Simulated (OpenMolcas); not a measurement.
# SnSiH4OF (SMILES [F][SnH][O][SiH3]), step by step

Wanted: a single-point energy (ROHF/ANO-RCC-MB), then the energy (CASSCF(3,3)/ANO-RCC-VDZP), then the energy along one coordinate (CASPT2(3,3)/ANO-RCC-VDZP), then an energy scan (SC-NEVPT2(3,3)/ANO-RCC-VDZP), then an energy scan (MC-PDFT[tPBE](3,3)/ANO-RCC-VDZP) of SnSiH4OF. 

The calculation is run with OpenMolcas 26.06.

## Step 1: The structure to begin with

SnSiH4OF has 8 atoms, charge 0, and is taken as a doublet. SMILES: `[F][SnH][O][SiH3]`. Geometry: relaxed at PBE0-D4/def2-TZVP. This is one conformer, not always the lowest.

Bond lengths: F1–Sn2 1.929 Å, Sn2–O3 1.951 Å, O3–Si4 1.640 Å, Sn2–H5 1.742 Å, Si4–H6 1.486 Å, Si4–H7 1.486 Å, Si4–H8 1.489 Å. Angles: F1–Sn2–O3 102.1°, Sn2–O3–Si4 137.7°, F1–Sn2–H5 106.1°, O3–Sn2–H5 105.6°, O3–Si4–H6 108.6°, O3–Si4–H7 110.5°, O3–Si4–H8 111.0°, H6–Si4–H7 109.2°, H6–Si4–H8 108.8°, H7–Si4–H8 108.7°.

## Step 2: The energy at ROHF/ANO-RCC-MB (DKH2) (run 1)

Input file geom.xyz:

```xyz
8

F     -1.607300     1.731700     1.020300
Sn    -0.420700     1.874500    -0.493500
O      0.210000     0.039300    -0.694400
Si     0.713800    -1.182700     0.276900
H     -1.435700     2.176300    -1.877100
H      1.729100    -1.982100    -0.456700
H     -0.427200    -2.061300     0.643600
H      1.330300    -0.652900     1.525000
```

Input file step1.input:

```
* FH4OSiSn Hartree-Fock

&gateway
  coord = geom.xyz
  basis = ANO-RCC-MB
  group = NoSym

&seward

&scf
  uhf
  spin = 2
  prorbitals = 0

&rasscf
  fileorb = $Project.UnaOrb
  spin = 2
  nactel = 1 0 0
  inactive = 42
  ras2 = 1
  outorbitals = Canonical
  orblisting = Nothing
```

The run is started by

```sh
$ export MOLCAS_MEM=1860
$ pymolcas step1.input > step1.log
```

The log of the run, shortened:

```text
--- Start Module: gateway ---
[...]
--- Stop Module: gateway /rc=_RC_ALL_IS_WELL_ ---
[...]
      Basis functions           50
[...]
--- Start Module: scf ---
[...]
       Convergence after  14 Iterations
[...]
::    Total SCF energy                              -6638.5675892399
[...]
      Total spin, S                                     0.5087730896
[...]
--- Stop Module: scf /rc=_RC_ALL_IS_WELL_ ---
--- Start Module: rasscf ---
[...]
      Number of active orbitals                  1
[...]
      Spin quantum number                      0.5
[...]
      Active orbitals                            1
[...]
      Number of CSFs                             1
[...]
      Number of root(s) required                 1
[...]
      Convergence after 10 iterations
[...]
      printout of CI-coefficients larger than  0.05 for root  1
      energy=   -6638.565248
      conf/sym  1     Coeff  Weight
             1  u   1.00000 1.00000
      Natural orbitals and occupation numbers for root  1
      sym 1:   1.000000
      ************************************************************************************************************************
      *                                                    Final results                                                     *
[...]
::    RASSCF root number  1 Total energy:  -6638.56524790
[...]
      Total electronic charge=   85.000000
      Total            charge=   -0.000000
[...]
      Dipole Moment (debye):
      Origin of the operator (angstrom)=   -0.3020    1.1913   -0.2317
                   X=  1.8411E+00               Y=  1.7267E+00               Z= -1.1751E+00           Total=  2.7842E+00
      Quadrupole Moment (debye*angstrom):
[...]
--- Stop Module: rasscf /rc=_RC_ALL_IS_WELL_ ---
[...]
```

Run time: 6.9 s. Hardware: 1 thread of Intel Xeon 6975P-C (Granite Rapids), shared host; peak memory 0.42 GiB.

## Step 3: The energy at CASSCF(3,3)/ANO-RCC-VDZP (DKH2, RICD fitting) (run 2)

geom.xyz is that of step 2.

Input file step2.inp:

```
* FH4OSiSn CASSCF
>>> EXPORT MOLCAS_PRINT=2
&GATEWAY
Coord
geom.xyz
Basis
ANO-RCC-MB
Group
NoSym
&SEWARD
&RASSCF
FileOrb
$CurrDir/step1.RasOrb
Alter
2
1 40 42
1 44 46
Spin
2
Nactel
3 0 0
Inactive
41
Ras2
3
OrbListing
Nothing
>>> COPY $Project.RunFile RUNFIL1
>>> COPY $Project.RasOrb INPORB
&GATEWAY
Coord
geom.xyz
Basis
ANO-RCC-VDZP
Group
NoSym
RICD
&SEWARD
>>> COPY $Project.RunFile RUNFIL2
&EXPBAS
&RASSCF
FileOrb
$Project.ExpOrb
Spin
2
Nactel
3 0 0
Inactive
41
Ras2
3
OrbListing
Nothing
```

The run is started by

```sh
$ export MOLCAS_MEM=1860
$ pymolcas step2.inp > step2.log
```

The log of the run, shortened:

```text
[...]
      Basis functions           50
[...]
      Number of active orbitals                  3
[...]
      Spin quantum number                      0.5
[...]
      Active orbitals                            3
[...]
      Number of CSFs                             8
[...]
      Number of root(s) required                 1
[...]
      Convergence after 12 iterations
[...]
      printout of CI-coefficients larger than  0.05 for root  1
      energy=   -6638.582540
      conf/sym  111     Coeff  Weight
             1  2u0   0.98973 0.97957
             4  udu  -0.05095 0.00260
             5  02u   0.06967 0.00485
             7  u02  -0.05351 0.00286
             8  0u2   0.09524 0.00907
      Natural orbitals and occupation numbers for root  1
      sym 1:   1.965741   1.001983   0.032276
      ************************************************************************************************************************
      *                                                    Final results                                                     *
[...]
::    RASSCF root number  1 Total energy:  -6638.58254006
[...]
      Basis functions          109
[...]
      Convergence after 13 iterations
[...]
::    RASSCF root number  1 Total energy:  -6638.90376240
[...]
```

It took 21 s on 1 thread of Intel Xeon 6975P-C (Granite Rapids), shared host; peak memory 0.42 GiB.

(Part 1 of 4 ends here.)
